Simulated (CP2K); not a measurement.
# BSiH3ClO (SMILES [SiH3]O[B]Cl): AM1

Aim: the vertical ionisation energy of BSiH3ClO at AM1, from 2 runs. 

Program for the calculation: CP2K 2026.2.

### 1 The molecule

BSiH3ClO has 7 atoms, charge 0, and is taken as a doublet. SMILES: `[SiH3]O[B]Cl`. The shape is that of a PBE0-D4/def2-TZVP optimisation. This is one conformer, not always the lowest.

Bond lengths: Si1–O2 1.667 Å, O2–B3 1.324 Å, B3–Cl4 1.747 Å, Si1–H5 1.480 Å, Si1–H6 1.482 Å, Si1–H7 1.480 Å. Angles: Si1–O2–B3 133.9°, O2–B3–Cl4 123.5°, O2–Si1–H5 107.1°, O2–Si1–H6 109.9°, O2–Si1–H7 107.2°, H5–Si1–H6 110.9°, H5–Si1–H7 110.6°, H6–Si1–H7 110.9°.

### 2 A single-point energy at AM1

The input, qs.inp:

```
&force_eval
    method Quickstep
    &dft
        multiplicity 2
        lsd T
        ! Quickstep
        &qs
            method AM1
            eps_default 1.0E-10
            &se
                &coulomb
                    cutoff [angstrom] 50
                    rc_range [angstrom] 0
                &end
                &exchange
                    cutoff [angstrom] 50
                    rc_range [angstrom] 0
                &end
            &end
        &end
        ! cluster boundary conditions
        &poisson
            periodic NONE
            poisson_solver ANALYTIC
        &end
        &scf
            scf_guess ATOMIC
            eps_scf 1.0E-07
            max_scf 80
            &diagonalization
                algorithm STANDARD
            &end
            &mixing
                method DIRECT_P_MIXING
                alpha 0.4
            &end
        &end
        &print
            &moments
                periodic F
                reference COM
                max_moment 1
            &end
            &mo ON
                energies T
                occupation_numbers T
                ndigits 6
                &each
                    qs_scf 0
                &end
                add_last NUMERIC
            &end
            &hirshfeld OFF
            &end
        &end
    &end
    &subsys
        ! box in angstrom
        &cell
            abc 11.2 12.4 10.9
            periodic NONE
        &end
        &coord
            Si     5.017650     7.410500     5.596300
            O      5.635550     5.986700     4.987900
            B      6.846850     5.593000     4.624900
            Cl     7.195650     3.998300     4.002400
            H      4.389350     7.091900     6.897600
            H      6.106250     8.401700     5.762700
            H      4.004350     7.895500     4.633100
        &end
    &end
&end
&global
    project_name qs
    run_type ENERGY
    print_level MEDIUM
&end
```

Started as:

```
OMP_NUM_THREADS=1 cp2k.psmp -i qs.inp > qs.out 2>&1
```

Standard output:

```text
CP2K| version string:                                       CP2K version 2026.2
[...]
 GLOBAL| Method name                                                        CP2K
[...]
 GLOBAL| Run type                                                         ENERGY
[...]
                             - Atoms:                                          7
[...]
                             - Spherical basis functions:                     19
[...]
 Number of electrons:                                                         12
[...]
     1 P_Mix/Diag. 0.40E+00    0.0     0.56409188       -28.4631322828 -2.85E+01
[...]
    23 DIIS/Diag.  0.87E-07    0.0     0.00000008       -32.6988538062 -1.28E-13
  *** SCF run converged in    23 steps ***
  Core-core repulsion energy [eV]:                           1133.42941027113284
  Core Hamiltonian energy [eV]:                             -1433.71224033515114
  Two-electron integral energy [eV]:                        -1178.99646505032115
  Electronic energy [eV]:                                   -2023.21047286031171
  Total energy [eV]:                                         -889.78106258917887
  Atomic reference energy [eV]:                               886.40889926744762
  Heat of formation [kcal/mol]:                               -77.76393973898180
[...]
 SE_DIPOLE| Moment [Debye]          0.85372704      -2.59229602      -1.06201291
 SE_DIPOLE| Derivative [a.u.]       0.00000000       0.00000000       0.00000000
 ENERGY| Total FORCE_EVAL ( QS ) energy [hartree]            -32.698853806172579
[...]
```

It took 0.78 s on 1 thread of Intel Xeon 6975P-C (Granite Rapids), shared host; peak memory 0.19 GiB.

### 3 The singlet cation at the same level

The input, job.inp:

```
&GLOBAL
  PROJECT_NAME job
  RUN_TYPE ENERGY
  PRINT_LEVEL MEDIUM
&END GLOBAL
&FORCE_EVAL
  METHOD Quickstep
  &DFT
    CHARGE 1
    MULTIPLICITY 1
    &QS
      METHOD AM1
      EPS_DEFAULT 1.0E-10
      &SE
        &COULOMB
          CUTOFF [angstrom] 50
          RC_RANGE [angstrom] 0
        &END COULOMB
        &EXCHANGE
          CUTOFF [angstrom] 50
          RC_RANGE [angstrom] 0
        &END EXCHANGE
      &END SE
    &END QS
    &POISSON
      PERIODIC NONE
      POISSON_SOLVER ANALYTIC
    &END POISSON
    &SCF
      SCF_GUESS ATOMIC
      EPS_SCF 1.0E-07
      MAX_SCF 80
      &DIAGONALIZATION
        ALGORITHM STANDARD
      &END DIAGONALIZATION
      &MIXING
        METHOD DIRECT_P_MIXING
        ALPHA 0.4
      &END MIXING
    &END SCF
    &PRINT
      &MOMENTS
        PERIODIC F
        REFERENCE COM
        MAX_MOMENT 1
      &END MOMENTS
      &MO ON
        ENERGIES T
        OCCUPATION_NUMBERS T
        NDIGITS 6
        &EACH
          QS_SCF 0
        &END EACH
        ADD_LAST NUMERIC
      &END MO
      &HIRSHFELD OFF
      &END HIRSHFELD
    &END PRINT
  &END DFT
  &SUBSYS
    &CELL
      ABC [angstrom] 11.2 12.4 10.9
      PERIODIC NONE
    &END CELL
    &COORD
      Si     5.017650     7.410500     5.596300
      O      5.635550     5.986700     4.987900
      B      6.846850     5.593000     4.624900
      Cl     7.195650     3.998300     4.002400
      H      4.389350     7.091900     6.897600
      H      6.106250     8.401700     5.762700
      H      4.004350     7.895500     4.633100
    &END COORD
  &END SUBSYS
&END FORCE_EVAL
```

Started as:

```
OMP_NUM_THREADS=1 cp2k.psmp -i job.inp -o job.out
```

Standard output:

```text
CP2K| version string:                                       CP2K version 2026.2
[...]
 GLOBAL| Method name                                                        CP2K
[...]
 GLOBAL| Run type                                                         ENERGY
[...]
                             - Atoms:                                          7
[...]
                             - Spherical basis functions:                     19
[...]
 Number of electrons:                                                         22
[...]
     1 P_Mix/Diag. 0.40E+00    0.0     1.19113392       -27.9663159647 -2.80E+01
[...]
    23 DIIS/Diag.  0.65E-07    0.0     0.00000008       -32.3699930420 -7.11E-14
  *** SCF run converged in    23 steps ***
  Core-core repulsion energy [eV]:                           1133.42941027113284
  Core Hamiltonian energy [eV]:                             -1384.68404123641358
  Two-electron integral energy [eV]:                        -1259.15535027043529
  Electronic energy [eV]:                                   -2014.26171637163134
  Total energy [eV]:                                         -880.83230610049861
  Atomic reference energy [eV]:                               886.40889926744762
  Heat of formation [kcal/mol]:                               128.59930365436858
[...]
 SE_DIPOLE| Moment [Debye]         -1.58200696      -1.55374060      -0.25188298
 SE_DIPOLE| Derivative [a.u.]       0.00000000       0.00000000       0.00000000
 ENERGY| Total FORCE_EVAL ( QS ) energy [hartree]            -32.369993042021321
[...]
```

It took 0.76 s on 1 thread of Intel Xeon 6975P-C (Granite Rapids), shared host; peak memory 0.19 GiB.

### 4 What came out

At AM1:

```
                                            quantity           value
                      doublet BSiH3ClO: total energy    -32.69885 Eh
                     doublet BSiH3ClO: dipole moment          2.93 D
doublet BSiH3ClO: HOMO energy (highest over α and β)        -9.32 eV
                 doublet BSiH3ClO: heat of formation  -77.8 kcal/mol
                        singlet cation: total energy    -32.36999 Eh
                         singlet cation: HOMO energy       -16.44 eV
                   singlet cation: heat of formation  128.6 kcal/mol
  vertical ionisation energy (to the singlet cation)        8.949 eV
```

**Reading.** Removing an electron at fixed nuclei costs 8.95 eV (206 kcal/mol). Only the singlet of the ionised species was computed; a triplet could lie lower.
